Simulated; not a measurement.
**Rh4C: one candidate of a structure search**

Aim: relax a trial structure of Rh4C and see where it ends.

Program: an electronic-structure code. Level of theory: DFT PBE, scalar-relativistic, plane waves, PAW. These are calculated values, not measurements.

### Step 1. The structure to begin with

Symmetry: Im-3m, No. 229, cubic system. Conventional cell: a = 5.037 Å, b = 5.037 Å, c = 5.037 Å, α = 90.00°, β = 90.00°, γ = 90.00°. Rh (site symmetry -3m) has 2 C at 2.18 Å as nearest neighbours. Around C (site symmetry m-3m) lie 8 Rh at 2.18 Å.

As a file:

```cif
data_structure
_symmetry_space_group_name_H-M 'P 1'
_symmetry_Int_Tables_number 1
_cell_length_a 4.3620
_cell_length_b 4.3620
_cell_length_c 4.3620
_cell_angle_alpha 109.471
_cell_angle_beta 109.471
_cell_angle_gamma 109.471
_cell_volume 63.89
loop_
_atom_site_label
_atom_site_type_symbol
_atom_site_fract_x
_atom_site_fract_y
_atom_site_fract_z
_atom_site_occupancy
Rh1 Rh 0.50000 0.50000 0.50000 1
Rh2 Rh 0.50000 0.00000 0.00000 1
Rh3 Rh 0.00000 0.00000 0.50000 1
Rh4 Rh 0.00000 0.50000 0.00000 1
C1 C 0.00000 0.00000 0.00000 1
```

The cell is invented: species swapped into a database cell of Hg4Pt (Im-3m, No. 229), with Rh on the Hg sites and C on the Pt sites. Its size is a rough estimate.

### Step 2. Probe: one point on a coarse mesh

Input file input.yaml:

```yaml
crystal:
  lattice:
    - [-2.51842285, 2.51842285, 2.51842285]
    - [2.51842285, -2.51842285, 2.51842285]
    - [2.51842285, 2.51842285, -2.51842285]
  atoms:
    - { symbol: Rh, position: [0.5, 0.5, 0.5] }
    - { symbol: Rh, position: [0.5, 0.0, 0.0] }
    - { symbol: Rh, position: [0.0, 0.0, 0.5] }
    - { symbol: Rh, position: [0.0, 0.5, 0.0] }
    - { symbol: C, position: [0.0, 0.0, 0.0] }
basis:
  ecutwfc: 420
kpoints:
  mp_grid: { grid: [6, 6, 6] }
hamiltonian:
  xc: pbe
scf:
  occupations: { method: gaussian, width: 0.1 }
  lower_state_search: "off"
output:
  forces: true
  stress: true
  eigenvalues: true
```

Launch:

```sh
> dft run input.yaml --threads 1 --pin off --max-ram 2048MiB --backend cpu --events-out ev --progress --plain --runs-dir out
```

Output (excerpt; [...] marks lines left out):

```text
Warning: RAYON_NUM_THREADS=1 ignored (pool sized by the plan → 1); use --threads N
[...]
Pseudopotentials: kind: paw
Pseudopotential: Rh, paw, valence charge 17, recommended cutoff 420 eV (normal), Rh.paw
Pseudopotential: C, paw, valence charge 4, recommended cutoff 420 eV (normal), C.paw
Functional definition: PBE
[...]
Crystal: 5 atoms, lattice volume = 63.892 Å³
Basis set: ecut = 420 eV, 1253 PW (Γ), exchange–correlation on 60×60×60 points (8 copies of the dense FFT grid, shifted against one another)
Bands: 44, of which v1, the nominal top of the filled ones, is band 36 counted from 1 (35 counted from 0)
Symmetry: 48 space group operations
Space group: Im-3m (ITA 229), of the structure as read, at distance tolerance 4.0e-5 Å
k-points: 16 of 216
[...]
SCF iter   1: F=—  HF=-25858.942430 eV  |F-HF|=—  |Δ(HF+E_count)|=         —  Δρ=1.12e-2  dr2=4.14e-2  ethr=1.77e-3  ⟨swp⟩=5.5  Hψ=2474  notcnv=0  defer=2
[...]
SCF iter   7: F=-25858.933461 eV  HF=-25858.933461 eV  |F-HF|=7.35e-10  |Δ(HF+E_count)|=   1.55e-9  Δρ=4.66e-6  dr2=6.52e-9  ethr=1.39e-10  ⟨swp⟩=8.0  Hψ=2558  notcnv=0
[...]
SCF converged after 7 iterations
Free energy (F): -25858.933461 eV
[...]
E sigma→0 (E₀):  -25858.916638 eV
Entropy (-TS):   -0.033646 eV (-6.729 meV/atom)
Fermi energy:    20.172966 eV
[...]
--- Forces (eV/Å), atoms counted from 1 ---
  atom   1  Rh     0.00000000     0.00000000     0.00000000
  atom   2  Rh     0.00000000    -0.00000000    -0.00000000
  atom   3  Rh     0.00000000     0.00000000    -0.00000000
  atom   4  Rh     0.00000000    -0.00000000     0.00000000
  atom   5  C     -0.00000000     0.00000000    -0.00000000
[...]
--- Stress (GPa, compression-positive) ---
       18.628246       0.000000      -0.000000
        0.000000      18.628246      -0.000000
       -0.000000       0.000000      18.628246
  P = ⅓ Tr σ = 18.6282 GPa (186.282 kbar)
--- Band table (eV; the first three rows and the last of 16) ---
[...]
```

It took 1.1 s on 1 thread of Intel Xeon 6975P-C (Granite Rapids), shared host; peak memory 0.37 GiB.

The probe gives pressure 18.6 GPa, largest force 0.00 eV/Å, gap on this mesh none (metal). A guess like this is first relaxed loosely on the coarse mesh.

### Step 3. A loose first relaxation

Changes to input.yaml since step 2:

```diff
@@ -24 +24,6 @@
   eigenvalues: true
+relax:
+  adjacent_minimum: "off"
+  f_tol: 0.04
+  max_steps: 70
+  cell: { stress_tol: 0.4 }
```

Launch:

```sh
> dft run input.yaml --threads 1 --pin off --max-ram 2048MiB --backend cpu --events-out ev --progress --plain --runs-dir out
```

Output:

```text
Warning: RAYON_NUM_THREADS=1 ignored (pool sized by the plan → 1); use --threads N
Engine: dft, x86_64-unknown-linux-gnu
[... 4 set-up lines as earlier in the session ...]
  parameter kappa = 0.804
  parameter beta = 0.06672455060314922
  exchange = pbe_x(kappa = kappa, mu = beta*pi^2/3)
  correlation = pbe_c(beta = beta)
Crystal: 5 atoms, lattice volume = 63.892 Å³
Basis set: ecut = 420 eV, 1253 PW (Γ), exchange–correlation on 60×60×60 points (8 copies of the dense FFT grid, shifted against one another)
Bands: 44, of which v1, the nominal top of the filled ones, is band 36 counted from 1 (35 counted from 0)
[... 2 set-up lines as earlier in the session ...]
k-points: 16 of 216
Non-local potential: Rh, projectors of the file, l = 0: 3, l = 1: 2, l = 2: 2, l = 3: 1
Non-local potential: C, projectors of the file, l = 0: 2, l = 1: 2, l = 2: 1
PAW form: soft (Blöchl's): semilocal exchange-correlation on the pseudo side does not see the compensation charge
PAW one-centre angular grid: Rh, 590 points (default); XC on 64 Gauss nodes
PAW one-centre angular grid: C, 110 points (default); XC on 64 Gauss nodes
Initial density: superposition of atomic densities (neutral atoms: chi_scale 0, normalization atom), corrected by the library's trained network
Initial wavefunctions: pseudopotential atomic-orbital guess
Functional: x = pbe(κ = 0.804, μ = 0.2195149727645171), c = pbe(β = 0.06672455060314922)
SCF iter   1: F=—  HF=-25858.942430 eV  |F-HF|=—  |Δ(HF+E_count)|=         —  Δρ=1.12e-2  dr2=4.14e-2  ethr=1.77e-3  ⟨swp⟩=5.5  Hψ=2474  notcnv=0  defer=2
preconditioner: auto → Kerker (q_TF=auto, 2.783 Å⁻¹)  [metal: Δε(μ)=0.028 eV  Ē_g=7.098 eV  σ=0.100 eV  W_gap=0.16  n_scr=18 (ndim 8)  ℏωp=29.4 eV  f_vac=0.000  D(μ)=6.69/eV (n_scr^D=86)]
SCF iter   2: F=—  HF=-25858.936695 eV  |F-HF|=—  |Δ(HF+E_count)|=   5.73e-3  Δρ=5.25e-3  dr2=1.39e-2  ethr=5.75e-5  ⟨swp⟩=1.6  Hψ=843  notcnv=0  defer=2
SCF iter   3: F=—  HF=-25858.933625 eV  |F-HF|=—  |Δ(HF+E_count)|=   3.07e-3  Δρ=1.14e-3  dr2=7.02e-4  ethr=1.93e-5  ⟨swp⟩=2.4  Hψ=1059  notcnv=0  defer=2
SCF iter   4: F=—  HF=-25858.933471 eV  |F-HF|=—  |Δ(HF+E_count)|=   1.54e-4  Δρ=3.02e-4  dr2=4.55e-5  ethr=9.75e-7  ⟨swp⟩=2.2  Hψ=912  notcnv=0  defer=2
SCF iter   5: F=—  HF=-25858.933461 eV  |F-HF|=—  |Δ(HF+E_count)|=   9.81e-6  Δρ=7.57e-5  dr2=1.90e-6  ethr=6.32e-8  ⟨swp⟩=2.1  Hψ=1006  notcnv=0  defer=2
SCF iter   6: F=—  HF=-25858.933461 eV  |F-HF|=—  |Δ(HF+E_count)|=   1.08e-7  Δρ=2.13e-5  dr2=1.70e-7  ethr=2.63e-9  ⟨swp⟩=1.6  Hψ=895  notcnv=0  defer=2
SCF iter   7: F=-25858.933461 eV  HF=-25858.933461 eV  |F-HF|=7.35e-10  |Δ(HF+E_count)|=   1.55e-9  Δρ=4.66e-6  dr2=6.52e-9  ethr=1.39e-10  ⟨swp⟩=8.0  Hψ=2558  notcnv=0
SCF 1 converged in 7 iterations: F = -25858.933461 eV  dr2 = 6.52e-9
relax step   1: F+E_penalty+E_count = -25858.93346116 eV  Δ(F+E_penalty+E_count) = +0.000e0 eV  max|allowed force component| = 2.992e-29 eV/Å  Δτ_max = 0.0000 Å  P = +18.628 GPa  Ω = 63.892 Å³  (7 SCF iters, dr2 threshold 1.00e-7 eV, accepted)
Crystal: 5 atoms, lattice volume = 69.217 Å³
Basis set: ecut = 420 eV, 1409 PW (Γ), exchange–correlation on 60×60×60 points (8 copies of the dense FFT grid, shifted against one another)
Initial density: handed on by an earlier stage of this run
Initial wavefunctions: those handed on with the density
iter 1 solved again at ethr=2.67e-4 eV; its pass at ethr=3.10e-3 eV (dr2=1.92e-1 eV) is discarded
SCF iter   1: F=—  HF=-25859.208017 eV  |F-HF|=—  |Δ(HF+E_count)|=         —  Δρ=1.38e-2  dr2=1.94e-1  ethr=2.67e-4  ⟨swp⟩=1.0  Hψ=2921  notcnv=0
preconditioner: auto → Kerker (q_TF=auto, 2.746 Å⁻¹)  [metal: Δε(μ)=0.007 eV  Ē_g=6.511 eV  σ=0.100 eV  W_gap=0.04  n_scr=18 (ndim 8)  ℏωp=28.2 eV  f_vac=0.000  D(μ)=8.22/eV (n_scr^D=134)]
SCF iter   2: F=—  HF=-25859.181819 eV  |F-HF|=—  |Δ(HF+E_count)|=   2.62e-2  Δρ=7.49e-3  dr2=6.27e-2  ethr=2.67e-4  ⟨swp⟩=1.6  Hψ=731  notcnv=0
SCF iter   3: F=—  HF=-25859.169472 eV  |F-HF|=—  |Δ(HF+E_count)|=   1.23e-2  Δρ=9.00e-4  dr2=5.95e-4  ethr=8.70e-5  ⟨swp⟩=2.0  Hψ=1105  notcnv=0
SCF iter   4: F=—  HF=-25859.169363 eV  |F-HF|=—  |Δ(HF+E_count)|=   1.09e-4  Δρ=2.53e-4  dr2=2.79e-5  ethr=8.27e-7  ⟨swp⟩=1.9  Hψ=823  notcnv=0
SCF iter   5: F=—  HF=-25859.169357 eV  |F-HF|=—  |Δ(HF+E_count)|=   5.62e-6  Δρ=4.98e-5  dr2=1.55e-6  ethr=3.88e-8  ⟨swp⟩=2.2  Hψ=929  notcnv=0
SCF iter   6: F=-25859.169357 eV  HF=-25859.169357 eV  |F-HF|=8.28e-9  |Δ(HF+E_count)|=   6.39e-8  Δρ=1.51e-5  dr2=1.25e-7  ethr=6.94e-10  ⟨swp⟩=5.6  Hψ=2621  notcnv=0
SCF 2 converged in 6 iterations: F = -25859.169357 eV  dr2 = 1.25e-7
relax step   2: F+E_penalty+E_count = -25859.16935704 eV  Δ(F+E_penalty+E_count) = -2.359e-1 eV  max|allowed force component| = 1.111e-28 eV/Å  Δτ_max = 0.0000 Å  P = -2.428 GPa  Ω = 69.217 Å³  energy of the carried Pulay correction = -6.353e-3 eV  (6 SCF iters, dr2 threshold 5.00e-7 eV, accepted)
Crystal: 5 atoms, lattice volume = 68.558 Å³
iter 1 solved again at ethr=3.54e-6 eV; its pass at ethr=3.10e-3 eV (dr2=2.55e-3 eV) is discarded
SCF iter   1: F=—  HF=-25859.176307 eV  |F-HF|=—  |Δ(HF+E_count)|=         —  Δρ=1.60e-3  dr2=2.49e-3  ethr=3.54e-6  ⟨swp⟩=2.0  Hψ=2777  notcnv=0
preconditioner: auto → Kerker (q_TF=auto, 2.751 Å⁻¹)  [metal: Δε(μ)=0.020 eV  Ē_g=6.560 eV  σ=0.100 eV  W_gap=0.11  n_scr=18 (ndim 8)  ℏωp=28.4 eV  f_vac=0.000  D(μ)=7.75/eV (n_scr^D=86)]
SCF iter   2: F=—  HF=-25859.175964 eV  |F-HF|=—  |Δ(HF+E_count)|=   3.43e-4  Δρ=8.64e-4  dr2=7.94e-4  ethr=3.46e-6  ⟨swp⟩=1.1  Hψ=707  notcnv=0
SCF iter   3: F=—  HF=-25859.175803 eV  |F-HF|=—  |Δ(HF+E_count)|=   1.61e-4  Δρ=1.11e-4  dr2=7.84e-6  ethr=1.10e-6  ⟨swp⟩=2.0  Hψ=869  notcnv=0
SCF iter   4: F=—  HF=-25859.175815 eV  |F-HF|=—  |Δ(HF+E_count)|=   1.14e-5  Δρ=2.62e-5  dr2=2.98e-7  ethr=1.09e-8  ⟨swp⟩=2.0  Hψ=982  notcnv=0
iter 5 did not close the SCF: its close was put off for the readings that it lacked (scf_convergence_deferred on its scf_iter line)
SCF iter   5: F=-25859.175815 eV  HF=-25859.175815 eV  |F-HF|=2.43e-9  |Δ(HF+E_count)|=   2.03e-8  Δρ=5.42e-6  dr2=1.36e-8  ethr=4.14e-10  ⟨swp⟩=2.6  Hψ=1223  notcnv=0
SCF iter   6: F=-25859.175815 eV  HF=-25859.175815 eV  |F-HF|=3.89e-10  |Δ(HF+E_count)|=   1.30e-9  Δρ=1.38e-6  dr2=1.01e-9  ethr=1.88e-11  ⟨swp⟩=1.4  Hψ=1960  notcnv=0
SCF 3 converged in 6 iterations: F = -25859.175815 eV  dr2 = 1.01e-9
relax step   3: F+E_penalty+E_count = -25859.17581465 eV  Δ(F+E_penalty+E_count) = -6.458e-3 eV  max|allowed force component| = 1.060e-29 eV/Å  Δτ_max = 0.0000 Å  P = -0.324 GPa  Ω = 68.558 Å³  energy of the carried Pulay correction = -5.595e-3 eV  (6 SCF iters, dr2 threshold 5.00e-7 eV, accepted)
Initial wavefunctions: pseudopotential atomic-orbital guess (no wavefunctions were taken with the density)
iter 1 solved again at ethr=1.22e-7 eV; its pass at ethr=3.10e-3 eV (dr2=8.81e-5 eV) is discarded
SCF iter   1: F=—  HF=-25859.180389 eV  |F-HF|=—  |Δ(HF+E_count)|=         —  Δρ=7.15e-4  dr2=1.51e-5  ethr=1.22e-7  ⟨swp⟩=3.4  Hψ=3974  notcnv=0
preconditioner: auto → Kerker (q_TF=auto, 2.751 Å⁻¹)  [metal: Δε(μ)=0.017 eV  Ē_g=6.563 eV  σ=0.100 eV  W_gap=0.10  n_scr=18 (ndim 8)  ℏωp=28.4 eV  f_vac=0.000  D(μ)=7.79/eV (n_scr^D=86)]
SCF iter   2: F=—  HF=-25859.181209 eV  |F-HF|=—  |Δ(HF+E_count)|=   8.20e-4  Δρ=3.64e-4  dr2=3.63e-6  ethr=2.10e-8  ⟨swp⟩=1.3  Hψ=762  notcnv=0
SCF iter   3: F=—  HF=-25859.181485 eV  |F-HF|=—  |Δ(HF+E_count)|=   2.76e-4  Δρ=1.50e-5  dr2=2.72e-8  ethr=5.04e-9  ⟨swp⟩=2.3  Hψ=1199  notcnv=0
iter 4 did not close the SCF: its close was put off for the readings that it lacked (scf_convergence_deferred on its scf_iter line)
SCF iter   4: F=-25859.181485 eV  HF=-25859.181485 eV  |F-HF|=7.64e-11  |Δ(HF+E_count)|=   2.72e-7  Δρ=1.62e-6  dr2=9.91e-10  ethr=3.78e-11  ⟨swp⟩=2.0  Hψ=1145  notcnv=0
iter 5 did not close the SCF: its close was put off for the readings that it lacked (scf_convergence_deferred on its scf_iter line)
SCF iter   5: F=-25859.181485 eV  HF=-25859.181485 eV  |F-HF|=1.82e-11  |Δ(HF+E_count)|=  2.84e-10  Δρ=3.33e-7  dr2=5.65e-11  ethr=1.38e-12  ⟨swp⟩=2.5  Hψ=1244  notcnv=0
SCF iter   6: F=-25859.181485 eV  HF=-25859.181485 eV  |F-HF|=7.28e-12  |Δ(HF+E_count)|=  3.64e-12  Δρ=9.35e-8  dr2=5.12e-12  ethr=1.00e-12  ⟨swp⟩=1.4  Hψ=1491  notcnv=0
SCF 4 converged in 6 iterations: F = -25859.181485 eV  dr2 = 5.12e-12
relax step   4: F+E_penalty+E_count = -25859.18148527 eV  Δ(F+E_penalty+E_count) = -5.671e-3 eV  max|allowed force component| = 2.351e-29 eV/Å  Δτ_max = 0.0000 Å  P = -0.306 GPa  Ω = 68.558 Å³  stress off target by 3.06e-1 GPa  SCF on the basis re-selected at this cell (its energy is not comparable with the rows above)  (6 SCF iters)
basis re-selected at this cell: Δ(F+E_penalty+E_count) = -5.671e-3 eV, ΔP = +0.018 GPa vs the last step (what re-selecting the basis moved, of the pressure what is left beyond the Pulay correction that the steps carried, after the strain that the cell walked since its last selection, with what the two solves' SCF thresholds leave and, on support functions, any second-order correction that the steps lacked; it is no measure of the basis error at this ecutwfc). This SCF's stress stands 3.06e-1 GPa from its target on what of the cell is left free (relax.cell.stress_tol is 4.00e-1 GPa) and its largest allowed force component is 2.35e-29 eV/Å (relax.f_tol is 4.00e-2 eV/Å): within both
SCF converged after 6 iterations
Free energy (F): -25859.181485 eV
Harris-Foulkes:  -25859.181485 eV  (|F-HF|=7.28e-12)
Internal energy: -25859.142538 eV  (E = F + TS)
E sigma→0 (E₀):  -25859.162012 eV
Entropy (-TS):   -0.038948 eV (-7.790 meV/atom)
Fermi energy:    18.375517 eV
--- Per-component energies (eV) ---
  E_band       = -547.008785
  E_kinetic    = 2379.306769
  E_local      = -7413.583644  (includes V_loc(G=0)·N_el)
  E_nonlocal   = 1451.778601
  E_hartree    = 2650.019907
  E_xc         = -932.454750
  E_vxc        = -1169.581839  (∫ρ·V_xc dr)
  E_paw        = -14449.271157  (= ΣΔE_a)
  E_vpaw       = -1094.972150  (= ΣTr[D̂ρ^β])
  E_aug_tail   = 0.003603  (compensation charges beyond the density's cutoff)
  E_ewald      = -9544.941867
  E_smearing   = -0.038948  (= −TS)
  E_closure    = 0.000000  (closes the sum)
  Σ components = -25859.181485   (vs F -25859.181485, Δ=0.00e0)
--- Forces (eV/Å), atoms counted from 1 ---
  atom   1  Rh     0.00000000     0.00000000    -0.00000000
  atom   2  Rh     0.00000000    -0.00000000    -0.00000000
  atom   3  Rh     0.00000000     0.00000000     0.00000000
  atom   4  Rh     0.00000000    -0.00000000    -0.00000000
  atom   5  C      0.00000000    -0.00000000     0.00000000
  max |Σ_I F_I| component: 1.38e-28 eV/Å
--- Stress (GPa, compression-positive) ---
       -0.306299      -0.000000       0.000000
       -0.000000      -0.306299       0.000000
       -0.000000      -0.000000      -0.306299
  P = ⅓ Tr σ = -0.3063 GPa (-3.063 kbar)
--- Band table (eV; the first three rows and the last of 16) ---
  k-point 0: bands = ["-60.1143", "-59.9850", "-59.9850", "-59.9850", "-28.3412", "-28.3412", "-28.3412", "-28.1351", "-28.1351", "-28.1351", "-27.7574", "-27.6718", "-27.6718", "-27.6718", "-27.5096", "-27.5096", "5.5378", "12.4376", "12.9483", "12.9483", "13.4442", "13.4442", "14.6420", "14.6420", "14.6420", "16.0169", "16.0169", "16.0169", "16.9619", "16.9619", "16.9619", "17.3787", "17.3787", "17.3787", "18.8315", "18.8315", "18.8315", "20.3051", "20.3051", "20.3051", "22.0472", "23.8145", "23.8145", "23.8145"]
  k-point 1: bands = ["-60.1056", "-59.9936", "-59.9852", "-59.9852", "-28.3292", "-28.3274", "-28.2988", "-28.1185", "-28.1168", "-28.0931", "-27.7894", "-27.7092", "-27.7061", "-27.6636", "-27.5513", "-27.5268", "5.7670", "12.7354", "13.0572", "13.1197", "13.6160", "13.6874", "14.0877", "14.2855", "14.8912", "15.2607", "15.5109", "15.8299", "16.8494", "17.3145", "17.3337", "17.3704", "17.5522", "17.9794", "18.5884", "18.7087", "18.7489", "19.6409", "19.6558", "20.3001", "22.4266", "23.0420", "24.1950", "24.4662"]
  k-point 2: bands = ["-60.0818", "-60.0171", "-59.9855", "-59.9854", "-28.3077", "-28.3036", "-28.1844", "-28.0621", "-28.0554", "-27.9786", "-27.8861", "-27.8049", "-27.7960", "-27.6657", "-27.6404", "-27.5654", "6.3092", "12.3991", "13.3063", "13.4333", "13.5618", "13.8988", "14.2288", "14.3876", "14.7531", "15.4798", "15.5801", "15.8951", "16.5081", "16.7156", "17.2295", "17.4064", "17.5574", "17.9676", "18.0686", "18.3047", "18.4005", "18.5247", "18.9677", "20.9661", "21.3750", "24.1090", "24.5868", "25.1826"]
  k-point 15: bands = ["-60.0488", "-60.0488", "-60.0488", "-59.9228", "-28.4928", "-28.2073", "-28.2073", "-28.1862", "-28.1862", "-28.1862", "-27.6946", "-27.6946", "-27.6946", "-27.5587", "-27.5587", "-27.5587", "7.9248", "11.2863", "11.2863", "11.2863", "13.9737", "13.9737", "13.9737", "14.2420", "14.2420", "14.2420", "16.3235", "16.3235", "16.3235", "17.0099", "17.0099", "17.0099", "18.3116", "18.3116", "18.7609", "19.1298", "19.1298", "20.4328", "20.4328", "21.9964", "21.9964", "21.9964", "25.2233", "27.6911"]
--- Relaxed structure (3 steps of the walk, 3 accepted, 1 SCFs on fresh bases) ---
  F+E_penalty+E_count = -25859.18148527 eV   max|allowed force component| = 2.351e-29 eV/Å   (the final SCF, on the basis selected at the relaxed cell)
  cell:  # Å, volume = 68.5578 Å³
    - [-2.578293757851304, 2.578293757851304, 2.578293757851304]
    - [2.578293757851304, -2.578293757851304, 2.578293757851304]
    - [2.578293757851304, 2.578293757851304, -2.578293757851304]
  atoms:
    - { symbol: Rh, position: [0.5, 0.5, 0.5] }
    - { symbol: Rh, position: [0.5, 0.0, 0.0] }
    - { symbol: Rh, position: [0.0, 0.0, 0.5] }
    - { symbol: Rh, position: [0.0, 0.5, 0.0] }
    - { symbol: C, position: [-2.41967416816579e-36, 2.1886600089067903e-35, 1.9865226195501314e-35] }
```

Run time: 4.6 s. Hardware: 1 thread of Intel Xeon 6975P-C (Granite Rapids), shared host; peak memory 0.38 GiB.

Step by step:

```
step  E - E(step 1) (eV/cell)  largest force component (eV/Å)  pressure (GPa)  volume (Å³)
   1                   0.0000                          0.0000           18.63        63.89
   2                  -0.2359                          0.0000           -2.43        69.22
   3                  -0.2424                          0.0000           -0.32        68.56
   4                  -0.2480                          0.0000           -0.31        68.56
```

Step 1 is the start. Step 4 repeats the geometry before it on a plane-wave basis chosen anew for that cell, so its energy need not be comparable with the rows above.

Lengths and angles in the start's conventional setting:

|  | before | after | change |
| --- | --- | --- | --- |
| a (Å) | 5.037 | 5.157 | +2.4 % |
| b (Å) | 5.037 | 5.157 | +2.4 % |
| c (Å) | 5.037 | 5.157 | +2.4 % |
| volume (Å³/atom) | 12.78 | 13.71 | +7.3 % |
| shortest distance (Å) | 2.181 | 2.233 | +2.4 % |
| space group (0.01 Å) | Im-3m | Im-3m | same |

Forces and stress were held to the start's 48 operations: a distortion of lower symmetry was not tested.

### Step 4. Spin check on a coarse mesh

Input file input.yaml:

```yaml
crystal:
  lattice:
    - [-2.5782937579, 2.5782937579, 2.5782937579]
    - [2.5782937579, -2.5782937579, 2.5782937579]
    - [2.5782937579, 2.5782937579, -2.5782937579]
  atoms:
    - { symbol: Rh, position: [0.5, 0.5, 0.5], spin: 1.0 }
    - { symbol: Rh, position: [0.5, 0.0, 0.0], spin: 1.0 }
    - { symbol: Rh, position: [0.0, 0.0, 0.5], spin: 1.0 }
    - { symbol: Rh, position: [0.0, 0.5, 0.0], spin: 1.0 }
    - { symbol: C, position: [0.0, 0.0, 0.0] }
basis:
  ecutwfc: 420
kpoints:
  mp_grid: { grid: [6, 6, 6] }
hamiltonian:
  xc: pbe
scf:
  occupations: { method: gaussian, width: 0.1 }
  lower_state_search: "off"
output:
  forces: true
  stress: true
  eigenvalues: true
  populations: true
magnetization:
  spin_polarized: true
```

Launch:

```sh
> dft run input.yaml --threads 1 --pin off --max-ram 2048MiB --backend cpu --events-out ev --progress --plain --runs-dir out
```

Output (excerpt; [...] marks lines left out):

```text
[...]
SCF converged after 17 iterations
Magnetization: 0.0000 μB (36.0000 up, 36.0000 down)
Absolute magnetization: 0.0000 μB (∫|ρ↑−ρ↓|, with the PAW one-centre terms)
Spin contamination: 0.0000 ħ² per cell (⟨S²⟩ above its minimum at these occupations)
Per-site moments (μB) at R_I (Å): [(1.280807626549223e-6, 0.9210580057636013), (1.2808076267563384e-6, 0.9210580057636013), (1.2808076266395952e-6, 0.9210580057636013), (1.2808076266461381e-6, 0.9210580057636013), (3.1802236503996043e-8, 0.9210580057636013)]
Free energy (F): -25859.181485 eV
[...]
E sigma→0 (E₀):  -25859.162011 eV
Entropy (-TS):   -0.038948 eV (-7.790 meV/atom)
Fermi energy:    18.375516 eV
[...]
--- Forces (eV/Å), atoms counted from 1 ---
  atom   1  Rh     0.00000000    -0.00000000     0.00000000
  atom   2  Rh     0.00000000    -0.00000000     0.00000000
  atom   3  Rh     0.00000000    -0.00000000    -0.00000000
  atom   4  Rh     0.00000000    -0.00000000    -0.00000000
  atom   5  C     -0.00000000     0.00000000    -0.00000000
[...]
--- Stress (GPa, compression-positive) ---
       -0.306305       0.000000      -0.000000
       -0.000000      -0.306305       0.000000
        0.000000      -0.000000      -0.306305
  P = ⅓ Tr σ = -0.3063 GPa (-3.063 kbar)
--- Band table (eV; the first three rows and the last of 32) ---
[...]
--- Löwdin populations: 5 sites ---
  site symbol       q [e]    m [muB]
     0     Rh     16.7394     0.0000
     1     Rh     16.7394     0.0000
     2     Rh     16.7394     0.0000
     3     Rh     16.7394     0.0000
     4      C      4.7314    -0.0000
  spilling = 0.004319 (of n_electrons = 72.000000)
```

Wall time 5 s (1 thread of Intel Xeon 6975P-C (Granite Rapids), shared host); peak memory 0.41 GiB.

By site:

```tsv
atom	Löwdin electrons
Rh1	16.74
Rh2	16.74
Rh3	16.74
Rh4	16.74
C5	4.73
```

The Löwdin counts miss 0.31 of the 72 electrons, which the atomic orbitals do not span, so they are no charges.

The same cell is solved with trial moments on Rh. The largest site moment that stays is 0.00 μB and the cell's total 0.00 μB. The workflow keeps spin only above 0.25 μB on a site, so the next run goes without spin.

[end of part 1 of 2]
